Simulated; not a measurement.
Predict the output of the script below (the Python package of the program (0.2.0)).

`h3o4v.xyz`
```text
8

O    -1.59180    0.58940    0.89450
V    -0.14490    0.25510    0.04690
O     1.31670    0.28940    1.31690
O     0.25280    1.60460   -1.36360
O    -0.27100   -1.53670   -0.78030
H     1.21110   -0.50190    1.88850
H    -0.45650    1.37800   -2.05940
H    -0.22420   -2.13490    0.00070
```

`h3o4v_methods.py`:
```python
from pathlib import Path
import argparse

import dft as az
import numpy as np

parser = argparse.ArgumentParser(description="One geometry of H3O4V, method by method.")
parser.add_argument("--basis-set", required=True, help="Gaussian basis set")
args = parser.parse_args()

mol = az.Crystal.molecule_from_extxyz("h3o4v.xyz")

base = mol.calculation().basis(gaussian=args.basis_set)

print("functional    E (Ha)        dipole (D)   HOMO (eV)  LUMO (eV)")
for name in ["blyp", "b3lyp", "pbe0", "r2scan0"]:
    data = base.functional(name).forces().orbitals().run(runs_dir="runs").report
    lines = Path(data["orbitals_path"]).read_text().splitlines()
    field_of = lambda key: [line.split("=")[1].strip() for line in lines if line.startswith(key)]
    orbitals = [(27.211386 * float(e), s, float(n)) for e, s, n in zip(field_of("Ene="), field_of("Spin="), field_of("Occup="))]
    homo = max(e for e, _, n in orbitals if n > 0.5)
    lumo = min(e for e, _, n in orbitals if n < 0.5)
    dipole = 4.803205 * np.linalg.norm(data["charge_distribution"]["dipole_moment_e_ang"])
    print(f"{name:10s} {data['free_energy_ev'] / 27.211386246:14.6f} {dipole:9.3f} {homo:11.3f} {lumo:10.3f}")
```

Running `python h3o4v_methods.py --basis-set def2-SVP` prints:
```text
functional    E (Ha)        dipole (D)   HOMO (eV)  LUMO (eV)
blyp         -1246.479339     2.458      -7.044     -4.775
b3lyp        -1246.432617     2.562      -8.664     -4.580
pbe0         -1245.866029     2.599      -9.017     -4.438
r2scan0      -1246.122195     2.669      -9.380     -4.570
```

Notes:
- Total energies depend on the basis set; only differences at equal settings carry meaning.
- The geometry is a force-field or estimated start, not a minimum of this method, and the basis set is short of its limit. A lower total doesn't mark the better method: functionals have no common bound, and MP2 and coupled cluster aren't variational.
- b3lyp holds the VWN-RPA fit, as in Gaussian; the form of ORCA and Turbomole is b3lyp5.
- Levels such as HOMO and LUMO are orbital energies: with these approximate functionals they aren't the ionisation energy and electron affinity, and their gap isn't the fundamental gap.
- The whole script took 30 s on 1 thread of Arm Neoverse V2, with other jobs on the host, peak memory 0.31 GiB.
